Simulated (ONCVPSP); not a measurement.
# Probing ONCVPSP with odd inputs (Lr, ONCV)

A potential is built and tested first. Its input is then changed in one place at a time, on purpose and often against sense, to learn how the program reacts.

Program: ONCVPSP 4.0.1. Reference atom: PBE, scalar-relativistic, spherical and spin-unpolarised. All values are calculated.

10 further runs of the same task are left out: 7 that didn't finish, 3 set aside as unsound or not needed.

**1. The design**

Typed settings, in words:

```
element                 : lawrencium (Lr, Z = 103)
type                    : optimised norm-conserving Vanderbilt (ONCV)
frozen core             : [Xe] 4f14 5d10
valence charge          : 25
reference configuration : 5f14 6s2 6p6 7s1.75 7p1.25
partial waves           : 6s+7s: rc 1.70 bohr, ncon 3, nbas 6, qcut 5.3 1/bohr, 2 projectors; 6p+7p: rc 2.85 bohr, ncon 4, nbas 8, qcut 3.8 1/bohr, 2 projectors; d scattering state at 0.02 Ha: rc 2.70 bohr, ncon 3, nbas 6, qcut 4 1/bohr, 2 projectors, debl 3.4 Ha; 5f: rc 1.30 bohr, ncon 4, nbas 9, qcut 15.9 1/bohr, 2 projectors, debl 0.6 Ha
local potential         : polynomial inside 1.20 bohr (lpopt 5, dvloc0 6 Ha)
core correction         : Teter function, fcfact 4.75, rcfact 1.2
```

An earlier all-electron run gives the scale for the radii.

All-electron outer shells of the reference configuration (PBE, scalar-relativistic, ld1.x):

| shell | level (eV) | outermost node (bohr) | outermost maximum (bohr) |
| --- | --- | --- | --- |
| 5d | -161.09 | 0.36 | 0.64 |
| 6s | -74.18 | 0.62 | 1.07 |
| 6p | -32.83 | 0.72 | 1.32 |
| 5f | -14.81 | 0.35 | 0.76 |
| 7s | -6.85 | 1.40 | 2.79 |
| 6d | -3.29 | 0.86 | 2.02 |
| 7p | -2.08 | 1.84 | 4.22 |

**2. The unchanged input**

Contents of Lr.dat:

```
# ATOM AND REFERENCE CONFIGURATION
# atsym  z   nc   nv     iexc    psfile
  Lr 103.00   13    5        4      upf
#
#   n    l    f
    1    0    2.00
    2    0    2.00
    2    1    6.00
    3    0    2.00
    3    1    6.00
    3    2   10.00
    4    0    2.00
    4    1    6.00
    4    2   10.00
    4    3   14.00
    5    0    2.00
    5    1    6.00
    5    2   10.00
    5    3   14.00
    6    0    2.00
    6    1    6.00
    7    0    1.75
    7    1    1.25
#
# PSEUDOPOTENTIAL AND OPTIMIZATION
# lmax
    3
#
#   l,   rc,      ep,       ncon, nbas, qcut
    0    1.70    0.00    3    6    5.30
    1    2.85    0.00    4    8    3.80
    2    2.70    0.02    3    6    4.00
    3    1.30    0.00    4    9   15.90
#
# LOCAL POTENTIAL
# lloc, lpopt,  rc(5),   dvloc0
    4    5    1.20    6.00
#
# VANDERBILT-KLEINMAN-BYLANDER PROJECTORs
# l, nproj, debl
    0    2    1.70
    1    2    3.30
    2    2    3.40
    3    2    0.60
#
# MODEL CORE CHARGE
# icmod, fcfact, rcfact
    3    4.75    1.20
#
# LOG DERIVATIVE ANALYSIS
# epsh1, epsh2, depsh
   -4.00    5.00    0.02
#
# OUTPUT GRID
# rlmax, drl
    6.00    0.01
#
# TEST CONFIGURATIONS
# ncnf
    4
# nvcnf
#   n    l    f
    5
    5    3   14.00
    6    0    2.00
    6    1    6.00
    7    0    2.00
    7    1    1.00
#
    5
    5    3   14.00
    6    0    2.00
    6    1    6.00
    7    0    2.00
    7    1    0.00
#
    5
    5    3   14.00
    6    0    2.00
    6    1    6.00
    7    0    1.00
    7    1    0.00
#
    6
    5    3   14.00
    6    0    2.00
    6    1    6.00
    7    0    1.00
    7    1    0.00
    6    2    1.00
#
```

On the command line:

```console
$ oncvpsp.x < Lr.dat > Lr.out
```

The output, Lr.out (without the consistency checks and plot data):

```text
ONCVPSP  (Optimized Norm-Conservinng Vanderbilt PSeudopotential)
scalar-relativistic version 4.0.1

#   n    l    f        energy (Ha)
    1    0    2.00    -5.6724055E+03
    2    0    2.00    -1.1099410E+03
    2    1    6.00    -8.7572796E+02
    3    0    2.00    -2.8996501E+02
    3    1    6.00    -2.2666536E+02
    3    2   10.00    -1.8189902E+02
    4    0    2.00    -7.8607883E+01
    4    1    6.00    -5.8079177E+01
    4    2   10.00    -4.1014962E+01
    4    3   14.00    -2.4095556E+01
    5    0    2.00    -1.8476325E+01
    5    1    6.00    -1.1846873E+01
    5    2   10.00    -5.9198250E+00
    5    3   14.00    -5.4424444E-01
    6    0    2.00    -2.7261757E+00
    6    1    6.00    -1.2064198E+00
    7    0    1.75    -2.5169831E-01
    7    1    1.25    -7.6320602E-02

Reference configufation results
  iterations    35
  all-electron total energy (Ha)   -3.75491668D+04

Begin loop to  construct optimized pseudo wave functions
and semi-local pseudopoentials for all angular momenta

Calculating optimized projector #   1

 for l=   0

    Fraction of norm inside rc  0.915543
    Optimizing pswf for qcut=   5.29 a_B^-1,  ecut=  14.01 Ha
    Residual kinetic energy error=  5.46D-04 Ha

    Energy error per electron        Cutoff
         Ha          eV             Ha
         0.01000     0.27211        9.61
         0.00100     0.02721       13.17
         0.00010     0.00272       34.40
         0.00001     0.00027       75.91

Calculating optimized projector #   2

 for l=   0

    Fraction of norm inside rc  0.050928
    Optimizing pswf for qcut=   5.29 a_B^-1,  ecut=  14.01 Ha
    Residual kinetic energy error=  3.68D-04 Ha

    Energy error per electron        Cutoff
         Ha          eV             Ha
         0.01000     0.27211        7.88
         0.00100     0.02721       12.47
         0.00010     0.00272       22.44
         0.00001     0.00027       41.68

Calculating optimized projector #   1

 for l=   1

    Fraction of norm inside rc  0.983433
    Optimizing pswf for qcut=   3.79 a_B^-1,  ecut=   7.20 Ha
    Residual kinetic energy error=  2.09D-04 Ha

    Energy error per electron        Cutoff
         Ha          eV             Ha
         0.01000     0.27211        5.03
         0.00100     0.02721        6.47
         0.00010     0.00272        9.48
         0.00001     0.00027       24.51

Calculating optimized projector #   2

 for l=   1

    Fraction of norm inside rc  0.077221
    Optimizing pswf for qcut=   3.79 a_B^-1,  ecut=   7.20 Ha
    Residual kinetic energy error=  4.76D-05 Ha

    Energy error per electron        Cutoff
         Ha          eV             Ha
         0.01000     0.27211        3.71
         0.00100     0.02721        5.42
         0.00010     0.00272        6.87
         0.00001     0.00027       10.22

WARNING wellstate: localized bound state found for n= 6 l= 2
WARNING this state with energy -0.12084741
WARNING will be used for the first projector

   Wellstate for l =  2  n =  9
     eigenvalue =   3.2792
     asymptotic potential =   3.7792
     half-point radius =  4.4955

Calculating optimized projector #   1

 for l=   2

    Fraction of norm inside rc  0.547189
    Optimizing pswf for qcut=   4.00 a_B^-1,  ecut=   8.02 Ha
    Residual kinetic energy error=  8.07D-05 Ha

    Energy error per electron        Cutoff
         Ha          eV             Ha
         0.01000     0.27211        4.88
         0.00100     0.02721        6.54
         0.00010     0.00272        7.89
         0.00001     0.00027       17.73

Calculating optimized projector #   2

 for l=   2

    Fraction of norm inside rc  0.195767
    Optimizing pswf for qcut=   4.00 a_B^-1,  ecut=   8.02 Ha
    Residual kinetic energy error=  2.20D-03 Ha

    Energy error per electron        Cutoff
         Ha          eV             Ha
         0.01000     0.27211        7.20
         0.00100     0.02721        9.41
         0.00010     0.00272       22.92
         0.00001     0.00027       32.57

   Wellstate for l =  3  n =  6
     eigenvalue =   0.0558
     asymptotic potential =   0.5558
     half-point radius = 35.0334

Calculating optimized projector #   1

 for l=   3

    Fraction of norm inside rc  0.805389
    Optimizing pswf for qcut=  15.91 a_B^-1,  ecut= 126.56 Ha
    Residual kinetic energy error=  8.71D-09 Ha

    Energy error per electron        Cutoff
         Ha          eV             Ha
         0.01000     0.27211       70.80
         0.00100     0.02721       84.60
         0.00010     0.00272       95.54
         0.00001     0.00027      105.08

Calculating optimized projector #   2

 for l=   3

    Fraction of norm inside rc  0.000140
    Optimizing pswf for qcut=  15.91 a_B^-1,  ecut= 126.56 Ha
    Residual kinetic energy error=  1.55D-12 Ha

    Energy error per electron        Cutoff
         Ha          eV             Ha
         0.01000     0.27211        0.23
         0.00100     0.02721       18.57
         0.00010     0.00272       42.69
         0.00001     0.00027       61.67

Construct Vanderbilt / Kleinmman-Bylander projectors

B matrix Hermiticity error, ll=   0
   1   2    3.7161E-04

  Orthonormal projector coefficients  1.0712E+01  2.0115E+00

B matrix Hermiticity error, ll=   1
   1   2    7.6773E-05

  Orthonormal projector coefficients -3.2485E+02  3.2136E+00

B matrix Hermiticity error, ll=   2
   1   2    1.7242E-04

  Orthonormal projector coefficients  1.0635E+01  1.8467E+00

B matrix Hermiticity error, ll=   3
   1   2    5.9597E-06

  Orthonormal projector coefficients -1.5150E+01 -4.1152E+00

Model core correction analysis
  based on d2Exc/dn_idn_j

d2excae - all-electron derivatives

   -1.633781D-02   -1.445056D-02   -1.009063D-02   -1.641798D-03
   -4.790639D-04
   -1.445045D-02   -2.183874D-02   -1.711204D-02   -1.491882D-03
   -6.578478D-04
   -1.009049D-02   -1.711195D-02   -2.058954D-02   -4.299500D-03
   -7.980843D-04
   -1.641590D-03   -1.491591D-03   -4.298640D-03   -2.585749D-02
   -1.546606D-02
   -4.789969D-04   -6.578329D-04   -7.978107D-04   -1.545767D-02
   -2.423224D-02

d2excps - pseudofunction derivatives with no core correction

   -2.716489D-02   -2.175929D-02   -1.337180D-02   -2.217830D-03
   -7.130073D-04
   -2.175934D-02   -2.266636D-02   -1.692993D-02   -1.653811D-03
   -6.801760D-04
   -1.337171D-02   -1.692977D-02   -2.014038D-02   -4.517404D-03
   -7.678469D-04
   -2.217660D-03   -1.653296D-03   -4.516565D-03   -2.570345D-02
   -1.542331D-02
   -7.129460D-04   -6.801562D-04   -7.675717D-04   -1.541485D-02
   -2.422012D-02

rms 2nd derivative error    3.146423E-03

rmatch, rhocmatch    0.8141   32.3838

Teter function model core charge with specified parameters

d2excps - pseudofunction derivatives with core correction

   -2.082059D-02   -1.781349D-02   -1.220856D-02   -1.833846D-03
   -6.252459D-04
   -1.781345D-02   -1.952253D-02   -1.614869D-02   -1.342641D-03
   -6.199850D-04
   -1.220844D-02   -1.614859D-02   -1.990738D-02   -4.441691D-03
   -7.490344D-04
   -1.833664D-03   -1.342366D-03   -4.440853D-03   -2.567160D-02
   -1.541754D-02
   -6.251816D-04   -6.199691D-04   -7.487586D-04   -1.540907D-02
   -2.421864D-02

rms 2nd derivative error    1.544287E-03

Pseudoatom total energy -228.397004

Diagnostic tests using Vanderbilt-Kleinman-Bylander pseudopotentials
  1 or more projectors used as specified by nproj input data

   l    rcore       rmatch      e in        delta e   norm test  slope test

   0   1.7093131   1.7612115  -2.7261757   0.0000680   1.0002540   1.0002723
   0   1.7093131   1.7612115  -0.2516983   0.0000040   1.0000480   1.0000500

   1   2.8592225   2.9460347  -1.2064198   0.0000016   1.0000965   1.0000909
   1   2.8592225   2.9460347  -0.0763206   0.0000007   1.0000182   1.0000140

   2   2.7093564   2.7916183  -0.1208474  -0.0000118   1.0000077   0.9998826
   2   2.7093564   2.7916183   3.2791526  -0.0000166   1.0002144   1.0002144

   3   1.3059077   1.3455579  -0.5442444  -0.0000076   1.0003442   1.0003443
   3   1.3059077   1.3455579   0.0557556  -0.0000147   1.0005122   1.0005122

 Testing for bound ghosts
   n   l    E NL Schr. Eq   E Basis Diag.   E Cutoff

   1   0       -2.726108       -2.725988     43.95
   2   0       -0.251694       -0.193563     43.95

       1                     -323.188477     37.40  WARNING - GHOST(-)
   2   1       -1.206418       -1.206360     37.40
   3   1       -0.076320       -0.061446     37.40

   3   2       -0.120859       -0.119033     25.02

   4   3       -0.544252       -0.543177    289.71

 Testing for highly-localized positive-energy ghosts
       l    <radius>/rc     E Basis Diag.   E Cutoff

       0        0.960444        2.395989     43.95  WARNING - GHOST(+)

       2        0.673593       12.812111     25.02  WARNING - GHOST(+)

Test configuration 0

   n   l     f        eae           eps        diff
   1   0  2.0000-5672.40545728
   2   0  2.0000-1109.94095405
   2   1  6.0000 -875.72796401
   3   0  2.0000 -289.96501264
   3   1  6.0000 -226.66536051
   3   2 10.0000 -181.89902338
   4   0  2.0000  -78.60788344
   4   1  6.0000  -58.07917689
   4   2 10.0000  -41.01496238
   4   3 14.0000  -24.09555610
   5   0  2.0000  -18.47632473
   5   1  6.0000  -11.84687330
   5   2 10.0000   -5.91982503
   5   3 14.0000   -0.54424444   -0.54425202   -7.59D-06
   6   0  2.0000   -2.72617573   -2.72610775    6.80D-05
   6   1  6.0000   -1.20641978   -1.20641820    1.59D-06
   7   0  1.7500   -0.25169831   -0.25169427    4.04D-06
   7   1  1.2500   -0.07632060   -0.07631995    6.52D-07

    Total energies and differences
      AE_ref= -3.75491668D+04  AE_tst= -3.75491668D+04  dif=  0.00D+00
      PS_ref= -2.28397004D+02  PS_tst= -2.28397004D+02  dif=  5.40D-12
      PSP excitation error= -5.40D-12

Test configuration 1

   n   l     f        eae           eps        diff
   1   0  2.0000-5672.38750941
   2   0  2.0000-1109.92313423
   2   1  6.0000 -875.71015353
   3   0  2.0000 -289.94727686
   3   1  6.0000 -226.64762712
   3   2 10.0000 -181.88128770
   4   0  2.0000  -78.59012252
   4   1  6.0000  -58.06141515
   4   2 10.0000  -40.99720241
   4   3 14.0000  -24.07780618
   5   0  2.0000  -18.45855147
   5   1  6.0000  -11.82908382
   5   2 10.0000   -5.90201384
   5   3 14.0000   -0.52644101   -0.52644861   -7.60D-06
   6   0  2.0000   -2.70816680   -2.70813515    3.17D-05
   6   1  6.0000   -1.18884168   -1.18893549   -9.38D-05
   7   0  2.0000   -0.24160307   -0.24158269    2.04D-05
   7   1  1.0000   -0.06971017   -0.06971173   -1.56D-06

    Total energies and differences
      AE_ref= -3.75491668D+04  AE_tst= -3.75492102D+04  dif= -4.34D-02
      PS_ref= -2.28397004D+02  PS_tst= -2.28440414D+02  dif= -4.34D-02
      PSP excitation error=  2.27D-05

Test configuration 2

   n   l     f        eae           eps        diff
   1   0  2.0000-5672.58641184
   2   0  2.0000-1110.12178138
   2   1  6.0000 -875.90882042
   3   0  2.0000 -290.14566293
   3   1  6.0000 -226.84601072
   3   2 10.0000 -182.07967382
   4   0  2.0000  -78.78845316
   4   1  6.0000  -58.25974410
   4   2 10.0000  -41.19552645
   4   3 14.0000  -24.27611388
   5   0  2.0000  -18.65679554
   5   1  6.0000  -12.02734663
   5   2 10.0000   -6.10029935
   5   3 14.0000   -0.72457703   -0.72469443   -1.17D-04
   6   0  2.0000   -2.90618381   -2.90623861   -5.48D-05
   6   1  6.0000   -1.38665438   -1.38687552   -2.21D-04
   7   0  2.0000   -0.42159427   -0.42157289    2.14D-05

    Total energies and differences
      AE_ref= -3.75491668D+04  AE_tst= -3.75490682D+04  dif=  9.85D-02
      PS_ref= -2.28397004D+02  PS_tst= -2.28298397D+02  dif=  9.86D-02
      PSP excitation error= -7.31D-05

Test configuration 3

   n   l     f        eae           eps        diff
   1   0  2.0000-5672.90160375
   2   0  2.0000-1110.43569129
   2   1  6.0000 -876.22270992
   3   0  2.0000 -290.45856294
   3   1  6.0000 -227.15889048
   3   2 10.0000 -182.39257291
   4   0  2.0000  -79.10138685
   4   1  6.0000  -58.57267608
   4   2 10.0000  -41.50843688
   4   3 14.0000  -24.58893399
   5   0  2.0000  -18.96960566
   5   1  6.0000  -12.34027405
   5   2 10.0000   -6.41337416
   5   3 14.0000   -1.03717700   -1.03760523   -4.28D-04
   6   0  2.0000   -3.21968246   -3.21979372   -1.11D-04
   6   1  6.0000   -1.69676038   -1.69669480    6.56D-05
   7   0  1.0000   -0.67168707   -0.67189651   -2.09D-04

    Total energies and differences
      AE_ref= -3.75491668D+04  AE_tst= -3.75485237D+04  dif=  6.43D-01
      PS_ref= -2.28397004D+02  PS_tst= -2.27753459D+02  dif=  6.44D-01
      PSP excitation error= -4.78D-04

Test configuration 4

   n   l     f        eae           eps        diff
   1   0  2.0000-5672.54636531
   2   0  2.0000-1110.07951274
   2   1  6.0000 -875.86651021
   3   0  2.0000 -290.10402703
   3   1  6.0000 -226.80439798
   3   2 10.0000 -182.03785763
   4   0  2.0000  -78.74690705
   4   1  6.0000  -58.21815167
   4   2 10.0000  -41.15387357
   4   3 14.0000  -24.23455319
   5   0  2.0000  -18.61488859
   5   1  6.0000  -11.98514127
   5   2 10.0000   -6.05734564
   5   3 14.0000   -0.68105547   -0.68353528   -2.48D-03
   6   0  2.0000   -2.86093653   -2.86318044   -2.24D-03
   6   1  6.0000   -1.34557565   -1.34620569   -6.30D-04
   7   0  1.0000   -0.40301412   -0.40317322   -1.59D-04
   6   2  1.0000   -0.27005937   -0.26991241    1.47D-04

    Total energies and differences
      AE_ref= -3.75491668D+04  AE_tst= -3.75489385D+04  dif=  2.28D-01
      PS_ref= -2.28397004D+02  PS_tst= -2.28168269D+02  dif=  2.29D-01
      PSP excitation error= -4.24D-04
```

Run time: 16 s. Hardware: 1 thread, shared host.

The projector energies used in the d channel were -0.121, 3.279 Ha; the program set a typed value aside.

All-electron and pseudo partial waves u(r) = r·R(r), from the program's wave files:

```
r (bohr)    5f AE   5f PS    6s AE   6s PS
   0.143  -0.4999  0.0136   0.0812  0.1629
   0.285  -0.3360  0.1633   0.0702  0.3291
   0.428   0.4046  0.5343  -0.6237  0.5000
   0.570   0.9055  0.9315  -0.2611  0.6645
   0.713   1.0854  1.1236   0.4224  0.8100
   0.855   1.0695  1.0963   0.9014  0.9180
   0.998   0.9677  0.9744   1.1045  0.9768
   1.140   0.8411  0.8412   1.1080  0.9789
   1.283   0.7151  0.7148   1.0030  0.9256
   1.425   0.6022  0.6019   0.8548  0.8260
   1.568   0.5036  0.5035   0.6991  0.6948
   1.710   0.4207  0.4206   0.5570  0.5569
   1.853   0.3508  0.3506   0.4345  0.4343
   1.995   0.2929  0.2928   0.3345  0.3344
   2.138   0.2445  0.2444   0.2542  0.2541
   2.280   0.2047  0.2046   0.1919  0.1918
   2.423   0.1714  0.1713   0.1436  0.1435
   2.565   0.1440  0.1439   0.1070  0.1070
   2.708   0.1210  0.1210   0.0793  0.0793
   2.850   0.1020  0.1020   0.0587  0.0587
   2.992   0.0862  0.0862   0.0433  0.0433
   3.135   0.0728  0.0728   0.0318  0.0318
   3.278   0.0617  0.0616   0.0233  0.0233
   3.420   0.0523  0.0523   0.0171  0.0171
   3.563   0.0444  0.0444   0.0125  0.0125
   3.705   0.0378  0.0378   0.0091  0.0091
```

Densities times 4π (e/bohr³); a dash where the program caps the true core:

```
r (bohr)  pseudo valence  true core  model core
   0.143           3.159          –       143.7
   0.428           26.29          –       82.86
   0.713           40.53       63.6       25.79
   0.998           18.85      8.255       3.557
   1.283             8.3     0.8829      0.1051
   1.568           3.701    0.09365    0.002633
   1.853           1.613    0.01013    0.000328
   2.138          0.7058   0.001125   0.0001472
   2.423          0.3408  0.0001277   7.391e-07
   2.708          0.1962  1.476e-05   1.259e-05
   2.992          0.1301  1.783e-06           0
   3.278         0.09328      2e-07           0
   3.563          0.0696          0           0
```

**3. Transferability, from the output's test configurations**

Excitation and ionisation energies from 5f14 6s2 6p6 7s1.75 7p1.25, with the error of the potential.

| valence configuration | charge | ΔE all-electron (eV) | error AE − PS (meV) |
| --- | --- | --- | --- |
| 5f14 6s2 6p6 7s2 7p1 | 0 | -1.181 | +0.6 |
| 5f14 6s2 6p6 7s2 7p0 | +1 | 2.681 | -2.0 |
| 5f14 6s2 6p6 7s1 7p0 | +2 | 17.499 | -13 |
| 5f14 6s2 6p6 6d1 7s1 7p0 | +1 | 6.213 | -12 |

**4. Scattering by logarithmic derivatives**

Taken from the files of the generation run. The phase is arctan(r·R′/R) of the radial function R, unwrapped, with energies in Ha. A pole is an energy at which the radial function vanishes at the test radius. The pseudo phase is shifted by a multiple of π to meet the all-electron one at the reference energy. Levels narrower than the energy grid can be missing from the poles. The last column is the largest difference on the grid between −0.5 and +0.5 Ha.

```tsv
channel	radius (bohr)	reference (Ha)	poles AE	poles PS	window around the reference with phases within 0.05 rad (Ha)	largest difference near zero (rad)
s	1.73	-0.25	-2.07	-2.07, 2.27	below 1.5	0.000
p	2.89	-0.08	-1.15, 1.81	-1.15, 1.84	below 3.0	0.001
d	2.74	-0.12	0.39, 3.81	0.39, 3.81	the whole range	0.001
f	1.32	-0.54	0.61	0.61	the whole range	0.000
```

Phases (rad) along the scan:

```
E (Ha)    p AE    p PS    d AE    d PS
 -3.98   1.422   1.422   1.419   1.419
 -3.50   1.409   1.409   1.406   1.406
 -3.02   1.391   1.391   1.390   1.390
 -2.54   1.366   1.366   1.369   1.369
 -2.06   1.324   1.324   1.338   1.338
 -1.58   1.210   1.210   1.288   1.288
 -1.10  -1.651  -1.651   1.187   1.188
 -0.62  -1.923  -1.923   0.846   0.846
 -0.14  -2.345  -2.345  -0.988  -0.989
  0.34  -3.876  -3.875  -1.545  -1.545
  0.82  -4.462  -4.461  -1.748  -1.746
  1.30  -4.623  -4.621  -2.092  -2.083
  1.78  -4.708  -4.704  -3.723  -3.699
  2.26  -4.778  -4.769  -4.420  -4.417
  2.74  -4.867  -4.843  -4.577  -4.577
  3.22  -5.084  -4.979  -4.652  -4.652
  3.70  -6.614  -5.524  -4.703  -4.702
  4.18  -7.561  -7.274  -4.747  -4.745
  4.66  -7.713  -7.621  -4.796  -4.791
```

**5. Plane-wave cutoff and ghosts**

From the same output: the cutoffs (Ha) at which the residual kinetic energy of the hardest occupied pseudo-wave falls to 1 and 0.1 mHa per electron are 85 Ha and 96 Ha.

The program's own ghost test: GHOST(-) flagged for p at -8794.4 eV; GHOST(+) flagged for s at 65.2 eV, d at 348.6 eV.

Cutoff (Ha) at which the first wave of each channel reaches a given error (Ha per electron):

```
  error     s     p     d      f
1.0e-02   9.6   5.0   4.9   70.8
3.2e-03  11.3   5.7   5.8   78.0
1.0e-03  13.2   6.5   6.5   84.6
3.2e-04  20.0   7.3   7.2   90.3
1.0e-04  34.4   9.5   7.9   95.5
3.2e-05  51.6  21.0  11.3  100.6
1.0e-05  75.9  24.5  17.7  105.1
```

(Continued in part 2 of 2.)
